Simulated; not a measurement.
# Si2Ni (Fm-3m): convergence test of the plane-wave cutoff

How high a cutoff does Si2Ni (Fm-3m) need? Wanted for Si2Ni (Fm-3m): a convergence test of the plane-wave cutoff.

Program: an electronic-structure code through its Python package. Level of theory: DFT with a functional composed in the script, plane waves, PAW. These are calculated values, not measurements.

## (1) Starting point

It takes space group Fm-3m (No. 225, cubic). Conventional cell: a = 5.406 Å, b = 5.406 Å, c = 5.406 Å, α = 90.00°, β = 90.00°, γ = 90.00°. Si (site symmetry -43m) is surrounded by 4 Ni at 2.34 Å. Ni (site symmetry m-3m) has 8 Si at 2.34 Å as nearest neighbours.

The script holds or builds the structure itself.

## (2) The code

ecut_si2ni.py reads:

```python
'''Convergence of Si2Ni with the plane-wave cutoff.'''

import csv
import warnings

import dft as az

warnings.simplefilter('ignore', az.DeckWarning)

cell = (
    az.Lattice.fcc(5.406)
    .space_group(225)
    .atom('Si', (0.25, 0.75, 0.75))
    .atom('Ni', (0.0, 0.0, 0.0))
    .primitive()
    .moments(Ni=1.5)
)

job = (
    cell.calculation()
    .spin('collinear')
    .occupations('fermi_dirac', width=0.05)
    .scf(tolerance=1e-07)
    .kpoints(7, center='monkhorst-pack')
    .functional(exchange='rpw86', correlation='lda')
    .forces()
    .stress()
)

rows = []
for value in [300, 350, 400, 450, 500]:
    summary = job.basis(value).run(threads=1).report
    rows.append((value, summary['free_energy_ev'] / len(summary['lattice']['sites']), summary['n_iterations'], sum(summary['stress_gpa'][i][i] for i in range(3)) / 3, max(abs(f) for row in summary['forces_ev_ang'] for f in row), summary['magnetization_mub'], summary['n_pw']))

with open('ecut.csv', 'w', newline='') as handle:
    writer = csv.writer(handle)
    writer.writerow(['cutoff (eV)', 'F/atom (eV)', 'iterations', 'P (GPa)', 'max component (eV/A)', 'moment (muB)', 'plane waves'])
    writer.writerows([round(v, 5) if isinstance(v, float) else v for v in row] for row in rows)

# differences from the last row
for row in rows[:-1]:
    shift = 1000 * (row[1] - rows[-1][1])
    print(f'{row[0]}: {shift:+.2f} meV/atom' + ('  (within 5 meV)' if abs(shift) < 5 else ''))
```

## (3) The calls as engine input

The package turns the script's settings into the engine's input (first run):

```yaml
crystal:
  lattice:
    bravais: fcc
    a: 5.406
  space_group: 225
  atoms:
    - { symbol: Si, position: [0.25, 0.75, 0.75] }
    - { symbol: Ni, position: [0.0, 0.0, 0.0] }
  reduce_to_primitive: true
basis:
  ecutwfc: 300.0
kpoints:
  mp_grid:
    grid: [7, 7, 7]
    shift: [0.0, 0.0, 0.0]
hamiltonian:
  xc:
    exchange: rpw86
    correlation: lda
magnetization:
  spin_polarized: true
  per_species:
    Ni: 1.5
scf:
  convergence:
    dr2_threshold: 1.0e-07
  occupations:
    method: fermi_dirac
    width: 0.05
output:
  forces: true
  stress: true
```

## (4) The run

Run with:

```bash
$ python ecut_si2ni.py
```

Log:

```text
RunWarning: the starting moments were not kept: the SCF closed with an absolute magnetisation of 7.8e-7 μB, where they sum to 1.5 μB in size (1 site). That is at most 0.1 of that sum. Measured as dr2_m measures the in/out step, that magnetisation stands [...]
300: +114.90 meV/atom
350: +11.54 meV/atom
400: +1.56 meV/atom  (within 5 meV)
450: +0.37 meV/atom  (within 5 meV)
```

(Warnings from the package without file and line, shortened, repeats left out.)

Run time: 16 s. Hardware: 1 thread of Arm Neoverse V1, shared host; peak memory 0.41 GiB.

ecut.csv, as written:

```csv
cutoff (eV),F/atom (eV),iterations,P (GPa),max component (eV/A),moment (muB),plane waves
300,-2406.99356,12,17.13155,0.0,-0.0,459
350,-2407.09692,12,17.05167,0.0,-0.0,609
400,-2407.1069,12,16.99023,0.0,-0.0,725
450,-2407.10809,12,16.95499,0.0,0.0,869
500,-2407.10846,12,16.9492,0.0,-0.0,965
```

## (5) What changed from run to run

The engine's inputs for some of the other runs:

Run 3, against run 1:

```diff
@@ -11 +11 @@
-  ecutwfc: 300.0
+  ecutwfc: 400.0
```

Run 4, against run 1:

```diff
@@ -11 +11 @@
-  ecutwfc: 300.0
+  ecutwfc: 450.0
```

Run 5, against run 1:

```diff
@@ -11 +11 @@
-  ecutwfc: 300.0
+  ecutwfc: 500.0
```

## (6) Run by run

One row for each of the 5 runs:

| run | cutoff (eV) | energy from run 5 (meV/atom) | pressure (GPa) | SCF cycles | CPU time (s) |
| --- | --- | --- | --- | --- | --- |
| 1 | 300 | 114.90 | 17.13 | 12 | 2.5 |
| 2 | 350 | 11.54 | 17.05 | 12 | 2.3 |
| 3 | 400 | 1.56 | 16.99 | 12 | 3.1 |
| 4 | 450 | 0.37 | 16.95 | 12 | 3.5 |
| 5 | 500 | 0.00 | 16.95 | 12 | 3.8 |

Energies are free energies F = E - TS of the smeared occupations. 

## (7) What came out

| quantity | value |
| --- | --- |
| runs compared | 5 |
| last run but one, from the last | +0.37 meV/atom |
| within 5 meV/atom of the last run from | 400 |

**Reading.** Runs 1, 2, 3: each has a cutoff under the recommended one, so what rests on them isn't a property of the system. From 400 eV on it stays within 5 meV an atom of the value at 500 eV; the first row (300 eV) is off by 114.9 meV and the last but one by 0.37 meV. The energy falls steadily, as expected when plane waves are added. The pressure moves from 17.13 to 16.95 GPa (the program's stress holds a Pulay correction, so it settles early). The last run costs about 1.5 times the first. Caveats:
- The SCF didn't keep the moments it started from (some shrank, vanished or turned); what is printed is the state reached.
- The mesh is modest for a metal, so energies can be off by several to tens of meV an atom and pressures by half a GPa or more; differences at equal mesh fare better.
- The overall sign of a collinear moment is arbitrary, and semilocal functionals can give small moments to compounds that are paramagnetic.
- Forces vanish by symmetry here and test nothing.
- Pressure is positive in compression.
- Shifts are counted from the last row, which is itself no proven limit. The starting moments were not kept in at least one run, so it stands on a weaker or other magnetic state than the one typed.
